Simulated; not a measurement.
# CsHf3Cd: from a guess to a relaxed structure

Aim: relax a trial structure of CsHf3Cd and see where it ends.

Method: DFT PBE, scalar-relativistic, plane waves, PAW.

## 1. The starting structure

The structure is hexagonal, space group P6_3/mmc (No. 194). Conventional cell: a = 7.101 Å, b = 7.101 Å, c = 5.896 Å, α = 90.00°, β = 90.00°, γ = 120.00°. Around Cs (site symmetry -3m) lie 6 Hf at 2.49 Å. Hf (site symmetry mm2) has 2 Cs at 2.49 Å in its first shell of neighbours. Around Cd (site symmetry -6m2) lie 12 Hf at 3.55 to 3.62 Å.

Coordinates:

```xyz
10
Lattice="7.1006 0.0000 0.0000 -3.5503 6.1493 0.0000 0.0000 0.0000 5.8958" Properties=species:S:1:pos:R:3 pbc="T T T"
Cs    0.0000    0.0000    0.0000
Cs    0.0000    0.0000    2.9479
Hf    0.0000    2.0047    1.4740
Hf    5.3645    1.0023    4.4219
Hf    1.8142    5.1470    1.4740
Hf    3.5503    4.1446    4.4219
Hf   -1.8142    5.1470    1.4740
Hf    1.7361    1.0023    4.4219
Cd    0.0000    4.0995    4.4219
Cd    3.5503    2.0498    1.4740
```

Recipe of the guess: species swapped into a database cell of CsTiBr3 (P6_3/mmc, No. 194), with Cd on the Cs sites, Cs on the Ti sites and Hf on the Br sites. Lengths come from tabulated atomic sizes and are only a guess.

## 2. Probe: one point on a coarse mesh

Contents of input.yaml:

```yaml
crystal:
  lattice:
    - [7.1006053, 0.0, 0.0]
    - [-3.55030265, 6.14930457, 0.0]
    - [0.0, 0.0, 5.8958394]
  atoms:
    - { symbol: Cs, position: [0.0, 0.0, 0.0] }
    - { symbol: Cs, position: [0.0, 0.0, 0.5] }
    - { symbol: Hf, position: [0.16299999, 0.32599998, 0.25] }
    - { symbol: Hf, position: [0.83700001, 0.16299999, 0.75] }
    - { symbol: Hf, position: [0.67400002, 0.83700001, 0.25] }
    - { symbol: Hf, position: [0.83700001, 0.67400002, 0.75] }
    - { symbol: Hf, position: [0.16299999, 0.83700001, 0.25] }
    - { symbol: Hf, position: [0.32599998, 0.16299999, 0.75] }
    - { symbol: Cd, position: [0.33333333, 0.66666667, 0.75] }
    - { symbol: Cd, position: [0.66666667, 0.33333333, 0.25] }
basis:
  ecutwfc: 420
kpoints:
  mp_grid: { grid: [3, 3, 4] }
hamiltonian:
  xc: pbe
scf:
  occupations: { method: gaussian, width: 0.1 }
  lower_state_search: "off"
output:
  forces: true
  stress: true
  eigenvalues: true
```

Command:

```
$ dft run input.yaml --threads 1 --pin off --max-ram 2560MiB --backend cpu --events-out ev --progress --plain --runs-dir out
```

Standard output, cut to the lines that bear on the results:

```text
Warning: RAYON_NUM_THREADS=1 ignored (pool sized by the plan → 1); use --threads N
[...]
Pseudopotentials: kind: paw
Pseudopotential: Cs, paw, valence charge 9, recommended cutoff 420 eV (normal), Cs.paw
Pseudopotential: Hf, paw, valence charge 26, recommended cutoff 420 eV (normal), Hf.paw
Pseudopotential: Cd, paw, valence charge 20, recommended cutoff 420 eV (normal), Cd.paw
Functional definition: PBE
[...]
Crystal: 10 atoms, lattice volume = 257.435 Å³
Basis set: ecut = 420 eV, 5005 PW (Γ), exchange–correlation on 96×96×80 points (8 copies of the dense FFT grid, shifted against one another)
Bands: 129, of which v1, the nominal top of the filled ones, is band 107 counted from 1 (106 counted from 0)
Symmetry: 24 space group operations
Space group: P63/mmc (ITA 194), of the structure as read, at distance tolerance 6.4e-5 Å
k-points: 9 of 36
[...]
SCF iter   1: F=—  HF=-122152.662844 eV  |F-HF|=—  |Δ(HF+E_count)|=         —  Δρ=1.96e-2  dr2=1.11e0  ethr=1.77e-3  ⟨swp⟩=5.6  Hψ=4635  notcnv=0  defer=6
[...]
SCF iter  10: F=-122152.312459 eV  HF=-122152.312459 eV  |F-HF|=7.13e-9  |Δ(HF+E_count)|=   6.02e-8  Δρ=1.72e-6  dr2=1.07e-8  ethr=4.67e-11  ⟨swp⟩=10.8  Hψ=5362  notcnv=0
[...]
SCF converged after 10 iterations
Free energy (F): -122152.312459 eV
[...]
E sigma→0 (E₀):  -122152.286382 eV
Entropy (-TS):   -0.052153 eV (-5.215 meV/atom)
Fermi energy:    15.205918 eV
[...]
--- Forces (eV/Å), atoms counted from 1 ---
  atom   1  Cs     0.00000000     0.00000000    -0.00000000
  atom   2  Cs     0.00000000     0.00000000     0.00000000
  atom   3  Hf     0.00000000     6.67742036     0.00000000
  atom   4  Hf    -5.78281566     3.33871018     0.00000000
  atom   5  Hf    -5.78281566    -3.33871018     0.00000000
  atom   6  Hf    -0.00000000    -6.67742036     0.00000000
  atom   7  Hf     5.78281566    -3.33871018     0.00000000
  atom   8  Hf     5.78281566     3.33871018     0.00000000
[...]
--- Stress (GPa, compression-positive) ---
        9.317747       0.000000       0.000000
        0.000000       9.317747       0.000000
        0.000000       0.000000      21.805940
  P = ⅓ Tr σ = 13.4805 GPa (134.805 kbar)
--- Band table (eV; the first three rows and the last of 9) ---
[...]
```

Run time: 8.8 s. Hardware: 1 thread of Intel Xeon 6975P-C (Granite Rapids), shared host; peak memory 0.74 GiB.

The probe gives pressure 13.5 GPa, largest force 6.68 eV/Å, gap on this mesh none (metal). A cheap, loose relaxation comes first.

## 3. Rough relaxation on the coarse mesh

input.yaml: that of step 2 with these lines changed.

```diff
@@ -29 +29,6 @@
   eigenvalues: true
+relax:
+  adjacent_minimum: "off"
+  f_tol: 0.04
+  max_steps: 70
+  cell: { stress_tol: 0.4 }
```

Command:

```
$ dft run input.yaml --threads 1 --pin off --max-ram 2560MiB --backend cpu --events-out ev --progress --plain --runs-dir out
```

Standard output:

```text
Warning: RAYON_NUM_THREADS=1 ignored (pool sized by the plan → 1); use --threads N
Engine: dft, x86_64-unknown-linux-gnu
[... 5 set-up lines as earlier in the session ...]
  parameter kappa = 0.804
  parameter beta = 0.06672455060314922
  exchange = pbe_x(kappa = kappa, mu = beta*pi^2/3)
  correlation = pbe_c(beta = beta)
Crystal: 10 atoms, lattice volume = 257.435 Å³
Basis set: ecut = 420 eV, 5005 PW (Γ), exchange–correlation on 96×96×80 points (8 copies of the dense FFT grid, shifted against one another)
Bands: 129, of which v1, the nominal top of the filled ones, is band 107 counted from 1 (106 counted from 0)
[... 2 set-up lines as earlier in the session ...]
k-points: 9 of 36
Non-local potential: Cs, projectors of the file, l = 0: 3, l = 1: 2, l = 2: 2, l = 3: 2
Non-local potential: Hf, projectors of the file, l = 0: 3, l = 1: 2, l = 2: 2, l = 3: 3
Non-local potential: Cd, projectors of the file, l = 0: 3, l = 1: 2, l = 2: 2, l = 3: 1
PAW form: soft (Blöchl's): semilocal exchange-correlation on the pseudo side does not see the compensation charge
PAW one-centre angular grid: Cs, 194 points (default); XC on 64 Gauss nodes
PAW one-centre angular grid: Hf, 590 points (default); XC on 64 Gauss nodes
PAW one-centre angular grid: Cd, 590 points (default); XC on 64 Gauss nodes
Initial density: superposition of atomic densities (neutral atoms: chi_scale 0, normalization atom), corrected by the library's trained network
Initial wavefunctions: pseudopotential atomic-orbital guess
Functional: x = pbe(κ = 0.804, μ = 0.2195149727645171), c = pbe(β = 0.06672455060314922)
SCF iter   1: F=—  HF=-122152.662844 eV  |F-HF|=—  |Δ(HF+E_count)|=         —  Δρ=1.96e-2  dr2=1.11e0  ethr=1.77e-3  ⟨swp⟩=5.6  Hψ=4635  notcnv=0  defer=6
preconditioner: auto → Kerker (q_TF=auto, 2.646 Å⁻¹)  [metal: Δε(μ)=0.026 eV  Ē_g=12.096 eV  σ=0.100 eV  W_gap=0.14  n_scr=70 (ndim 8)  ℏωp=28.3 eV  f_vac=0.000  D(μ)=10.48/eV (n_scr^D=82)]
SCF iter   2: F=—  HF=-122152.437016 eV  |F-HF|=—  |Δ(HF+E_count)|=   2.26e-1  Δρ=1.13e-2  dr2=4.04e-1  ethr=5.17e-4  ⟨swp⟩=2.0  Hψ=1418  notcnv=0  defer=110
SCF iter   3: F=—  HF=-122152.340214 eV  |F-HF|=—  |Δ(HF+E_count)|=   9.68e-2  Δρ=3.02e-3  dr2=4.60e-2  ethr=1.89e-4  ⟨swp⟩=2.0  Hψ=1796  notcnv=0  defer=110
SCF iter   4: F=—  HF=-122152.316547 eV  |F-HF|=—  |Δ(HF+E_count)|=   2.37e-2  Δρ=1.84e-3  dr2=1.68e-2  ethr=2.15e-5  ⟨swp⟩=2.0  Hψ=1947  notcnv=0  defer=110
SCF iter   5: F=—  HF=-122152.312781 eV  |F-HF|=—  |Δ(HF+E_count)|=   3.77e-3  Δρ=6.18e-4  dr2=1.86e-3  ethr=7.83e-6  ⟨swp⟩=2.0  Hψ=1643  notcnv=0  defer=110
SCF iter   6: F=—  HF=-122152.312314 eV  |F-HF|=—  |Δ(HF+E_count)|=   4.67e-4  Δρ=2.13e-4  dr2=1.78e-4  ethr=8.69e-7  ⟨swp⟩=2.0  Hψ=2032  notcnv=0  defer=110
SCF iter   7: F=—  HF=-122152.312267 eV  |F-HF|=—  |Δ(HF+E_count)|=   4.78e-5  Δρ=7.71e-5  dr2=1.84e-5  ethr=8.31e-8  ⟨swp⟩=2.0  Hψ=1996  notcnv=0  defer=110
SCF iter   8: F=—  HF=-122152.312459 eV  |F-HF|=—  |Δ(HF+E_count)|=   1.92e-4  Δρ=1.67e-5  dr2=8.92e-7  ethr=8.58e-9  ⟨swp⟩=2.0  Hψ=2060  notcnv=0  defer=110
SCF iter   9: F=—  HF=-122152.312459 eV  |F-HF|=—  |Δ(HF+E_count)|=   1.43e-7  Δρ=6.96e-6  dr2=1.86e-7  ethr=4.17e-10  ⟨swp⟩=2.0  Hψ=1946  notcnv=0  defer=110
SCF iter  10: F=-122152.312459 eV  HF=-122152.312459 eV  |F-HF|=7.13e-9  |Δ(HF+E_count)|=   6.02e-8  Δρ=1.72e-6  dr2=1.08e-8  ethr=4.67e-11  ⟨swp⟩=10.8  Hψ=5362  notcnv=0
SCF 1 converged in 10 iterations: F = -122152.312459 eV  dr2 = 1.08e-8
relax step   1: F+E_penalty+E_count = -122152.31245887 eV  Δ(F+E_penalty+E_count) = +0.000e0 eV  max|allowed force component| = 6.677e0 eV/Å  Δτ_max = 0.0000 Å  P = +13.480 GPa  Ω = 257.435 Å³  (10 SCF iters, dr2 threshold 1.00e-7 eV, accepted)
[... from here on, the SCF cycles and remarks between the steps are left out ...]
relax step   2: F+E_penalty+E_count = -122158.83447842 eV  Δ(F+E_penalty+E_count) = -6.522e0 eV  max|allowed force component| = 3.816e0 eV/Å  Δτ_max = 0.1949 Å  P = +1.426 GPa  Ω = 265.463 Å³  energy of the carried Pulay correction = -2.273e-3 eV  (8 SCF iters, dr2 threshold 1.00e-6 eV, accepted)
relax step   3: F+E_penalty+E_count = -122162.29625837 eV  Δ(F+E_penalty+E_count) = -3.462e0 eV  max|allowed force component| = 2.176e0 eV/Å  Δτ_max = 0.1947 Å  P = +2.886 GPa  Ω = 253.351 Å³  energy of the carried Pulay correction = +1.184e-3 eV  (9 SCF iters, dr2 threshold 1.00e-6 eV, accepted)
relax step   4: F+E_penalty+E_count = -122163.28451931 eV  Δ(F+E_penalty+E_count) = -9.883e-1 eV  max|allowed force component| = 1.281e0 eV/Å  Δτ_max = 0.1949 Å  P = +7.725 GPa  Ω = 251.064 Å³  energy of the carried Pulay correction = +1.855e-3 eV  (8 SCF iters, dr2 threshold 1.00e-6 eV, accepted)
relax step   5: F+E_penalty+E_count = -122163.89126387 eV  Δ(F+E_penalty+E_count) = -6.067e-1 eV  max|allowed force component| = 3.982e-1 eV/Å  Δτ_max = 0.0383 Å  P = +2.428 GPa  Ω = 264.951 Å³  energy of the carried Pulay correction = -2.130e-3 eV  (9 SCF iters, dr2 threshold 1.00e-6 eV, accepted)
relax step   6: F+E_penalty+E_count = -122164.06201344 eV  Δ(F+E_penalty+E_count) = -1.707e-1 eV  max|allowed force component| = 1.239e-1 eV/Å  Δτ_max = 0.0360 Å  P = +1.044 GPa  Ω = 275.756 Å³  energy of the carried Pulay correction = -5.087e-3 eV  (8 SCF iters, dr2 threshold 1.00e-6 eV, accepted)
relax step   7: F+E_penalty+E_count = -122164.09277331 eV  Δ(F+E_penalty+E_count) = -3.076e-2 eV  max|allowed force component| = 6.183e-2 eV/Å  Δτ_max = 0.0120 Å  P = +0.056 GPa  Ω = 282.779 Å³  energy of the carried Pulay correction = -6.946e-3 eV  (7 SCF iters, dr2 threshold 1.00e-6 eV, accepted)
relax step   8: F+E_penalty+E_count = -122164.09360610 eV  Δ(F+E_penalty+E_count) = -8.328e-4 eV  max|allowed force component| = 1.759e-2 eV/Å  Δτ_max = 0.0058 Å  P = +0.030 GPa  Ω = 283.948 Å³  energy of the carried Pulay correction = -7.250e-3 eV  (7 SCF iters, dr2 threshold 2.39e-7 eV, accepted)
relax step   9: F+E_penalty+E_count = -122164.09943693 eV  Δ(F+E_penalty+E_count) = -5.831e-3 eV  max|allowed force component| = 1.497e-2 eV/Å  Δτ_max = 0.0000 Å  P = +0.019 GPa  Ω = 283.948 Å³  stress off target by 3.85e-2 GPa  SCF on the basis re-selected at this cell (its energy is not comparable with the rows above)  (6 SCF iters)
basis re-selected at this cell: Δ(F+E_penalty+E_count) = -5.831e-3 eV, ΔP = -0.012 GPa vs the last step (what re-selecting the basis moved, of the pressure what is left beyond the Pulay correction that the steps carried, after the strain that the cell walked since its last selection, with what the two solves' SCF thresholds leave and, on support functions, any second-order correction that the steps lacked; it is no measure of the basis error at this ecutwfc). The dense FFT grid was sized anew with the basis: this SCF ran on 54×54×40 points, the steps before it on 48×48×40, so part of this shift can come from that change (see relax.cell in the input reference). This SCF's stress stands 3.85e-2 GPa from its target on what of the cell is left free (relax.cell.stress_tol is 4.00e-1 GPa) and its largest allowed force component is 1.50e-2 eV/Å (relax.f_tol is 4.00e-2 eV/Å): within both
SCF converged after 6 iterations
Free energy (F): -122164.099437 eV
Harris-Foulkes:  -122164.099437 eV  (|F-HF|=2.62e-10)
Internal energy: -122164.055461 eV  (E = F + TS)
E sigma→0 (E₀):  -122164.077449 eV
Entropy (-TS):   -0.043976 eV (-4.398 meV/atom)
Fermi energy:    13.654084 eV
--- Per-component energies (eV) ---
  E_band       = -1567.629463
  E_kinetic    = 3850.050802
  E_local      = -46466.779684  (includes V_loc(G=0)·N_el)
  E_nonlocal   = -7340.807389
  E_hartree    = 21632.823645
  E_xc         = -2501.771950
  E_vxc        = -2292.934531  (∫ρ·V_xc dr)
  E_paw        = -59862.851746  (= ΣΔE_a)
  E_vpaw       = 7417.194311  (= ΣTr[D̂ρ^β])
  E_aug_tail   = 0.000016  (compensation charges beyond the density's cutoff)
  E_ewald      = -31474.719155
  E_smearing   = -0.043976  (= −TS)
  E_closure    = -0.000000  (closes the sum)
  Σ components = -122164.099437   (vs F -122164.099437, Δ=0.00e0)
--- Forces (eV/Å), atoms counted from 1 ---
  atom   1  Cs     0.00000000     0.00000000     0.00000000
  atom   2  Cs     0.00000000     0.00000000     0.00000000
  atom   3  Hf    -0.00000000    -0.01497098     0.00000000
  atom   4  Hf     0.01296525    -0.00748549     0.00000000
  atom   5  Hf     0.01296525     0.00748549     0.00000000
  atom   6  Hf    -0.00000000     0.01497098     0.00000000
  atom   7  Hf    -0.01296525     0.00748549     0.00000000
  atom   8  Hf    -0.01296525    -0.00748549     0.00000000
  atom   9  Cd     0.00000000    -0.00000000     0.00000000
  atom  10  Cd     0.00000000     0.00000000     0.00000000
  max |Σ_I F_I| component: 1.42e-17 eV/Å
--- Stress (GPa, compression-positive) ---
        0.038515       0.000000       0.000000
        0.000000       0.038515       0.000000
        0.000000       0.000000      -0.021389
  P = ⅓ Tr σ = 0.0185 GPa (0.185 kbar)
--- Band table (eV; the first three rows and the last of 9) ---
  k-point 0: bands = ["-88.4552", "-88.4552", "-49.5093", "-49.5093", "-49.5093", "-49.5093", "-49.4873", "-49.4873", "-48.7042", "-48.7029", "-48.6133", "-48.6133", "-48.6128", "-48.6128", "-17.9039", "-17.8784", "-17.5415", "-17.5415", "-17.5393", "-17.5393", "-17.4681", "-17.4294", "-17.3220", "-17.3220", "-17.3059", "-17.3059", "-17.0618", "-17.0420", "-16.9032", "-16.9032", "-16.9012", "-16.9012", "-10.3373", "-8.8184", "0.1931", "1.3322", "1.3347", "1.3352", "1.3359", "1.3359", "1.3360", "1.3364", "1.3364", "1.3395", "1.3406", "1.3406", "1.3418", "1.3418", "1.3466", "1.3466", "1.3483", "1.3483", "1.3495", "1.3506", "1.3517", "1.3540", "1.3555", "1.3570", "1.3570", "1.3615", "1.3615", "1.3865", "1.3865", "1.3905", "1.3905", "1.3937", "1.3937", "1.3967", "1.3969", "1.3969", "1.4017", "1.4087", "1.4087", "1.4126", "1.4126", "1.4378", "1.4390", "2.5357", "2.5357", "3.9156", "3.9156", "5.6248", "5.6413", "5.6631", "5.6631", "5.6951", "5.6951", "5.7000", "5.7000", "5.7134", "5.7134", "6.9069", "7.9178", "10.0205", "11.6363", "11.6363", "11.8891", "12.0420", "12.0420", "12.0570", "12.2656", "12.5099", "12.5798", "12.5798", "13.1082", "13.1082", "13.8163", "13.8163", "13.9138", "14.3981", "14.4432", "14.4432", "14.5387", "15.0239", "15.0239", "15.1546", "15.3473", "15.3473", "15.4636", "16.1744", "16.1744", "16.2183", "16.2287", "16.2287", "16.7569", "17.5878", "17.5878", "17.7835", "17.8154"]
[... 3 lines left out ...]
--- Relaxed structure (8 steps of the walk, 8 accepted, 1 SCFs on fresh bases) ---
  F+E_penalty+E_count = -122164.09943693 eV   max|allowed force component| = 1.497e-2 eV/Å   (the final SCF, on the basis selected at the relaxed cell)
  cell:  # Å, volume = 283.9479 Å³
    - [7.4952754309805085, 4.012794840485153e-33, 0.0]
    - [-3.7476377154902543, 6.491098931590477, 0.0]
    - [0.0, 0.0, 5.8362364622481735]
  atoms:
    - { symbol: Cs, position: [-1.3423285664902987e-19, 3.667309844102592e-19, 0.0] }
    - { symbol: Cs, position: [-1.3423285664902987e-19, 3.667309844102591e-19, 0.49999999999999994] }
    - { symbol: Hf, position: [0.2117856395675687, 0.4235712791351374, 0.24999999999999997] }
    - { symbol: Hf, position: [0.7882143604324313, 0.2117856395675687, 0.7499999999999999] }
    - { symbol: Hf, position: [0.5764287208648626, 0.7882143604324314, 0.24999999999999997] }
    - { symbol: Hf, position: [0.7882143604324314, 0.5764287208648625, 0.7499999999999999] }
    - { symbol: Hf, position: [0.21178563956756877, 0.7882143604324314, 0.24999999999999997] }
    - { symbol: Hf, position: [0.42357127913513754, 0.2117856395675687, 0.7499999999999999] }
    - { symbol: Cd, position: [0.33333333333333337, 0.6666666666666666, 0.7499999999999999] }
    - { symbol: Cd, position: [0.6666666666666666, 0.33333333333333337, 0.24999999999999997] }
```

Run time: 91 s. Hardware: 1 thread of Intel Xeon 6975P-C (Granite Rapids), shared host; peak memory 0.81 GiB.

Step by step:

| step | E - E(step 1) (eV/cell) | largest force component (eV/Å) | pressure (GPa) | volume (Å³) |
| --- | --- | --- | --- | --- |
| 1 | 0.0000 | 6.6774 | 13.48 | 257.43 |
| 2 | -6.5220 | 3.8161 | 1.43 | 265.46 |
| 3 | -9.9838 | 2.1759 | 2.89 | 253.35 |
| 4 | -10.9721 | 1.2811 | 7.72 | 251.06 |
| 5 | -11.5788 | 0.3982 | 2.43 | 264.95 |
| 6 | -11.7496 | 0.1239 | 1.04 | 275.76 |
| 7 | -11.7803 | 0.0618 | 0.06 | 282.78 |
| 8 | -11.7811 | 0.0176 | 0.03 | 283.95 |
| 9 | -11.7870 | 0.0150 | 0.02 | 283.95 |

Step 1 is the start. Step 9 repeats the geometry before it on a plane-wave basis chosen anew for that cell, so its energy need not be comparable with the rows above.

|  | before | after | change |
| --- | --- | --- | --- |
| a (Å) | 7.101 | 7.495 | +5.6 % |
| b (Å) | 7.101 | 7.495 | +5.6 % |
| c (Å) | 5.896 | 5.836 | -1.0 % |
| volume (Å³/atom) | 25.74 | 28.39 | +10.3 % |
| shortest distance (Å) | 2.488 | 2.733 | +9.8 % |
| space group (0.01 Å) | P6_3/mmc | P6_3/mmc | same |

The run keeps the 24 symmetry operations of the start, so it could not have lowered the symmetry.

(Part 1 of 2 ends here.)
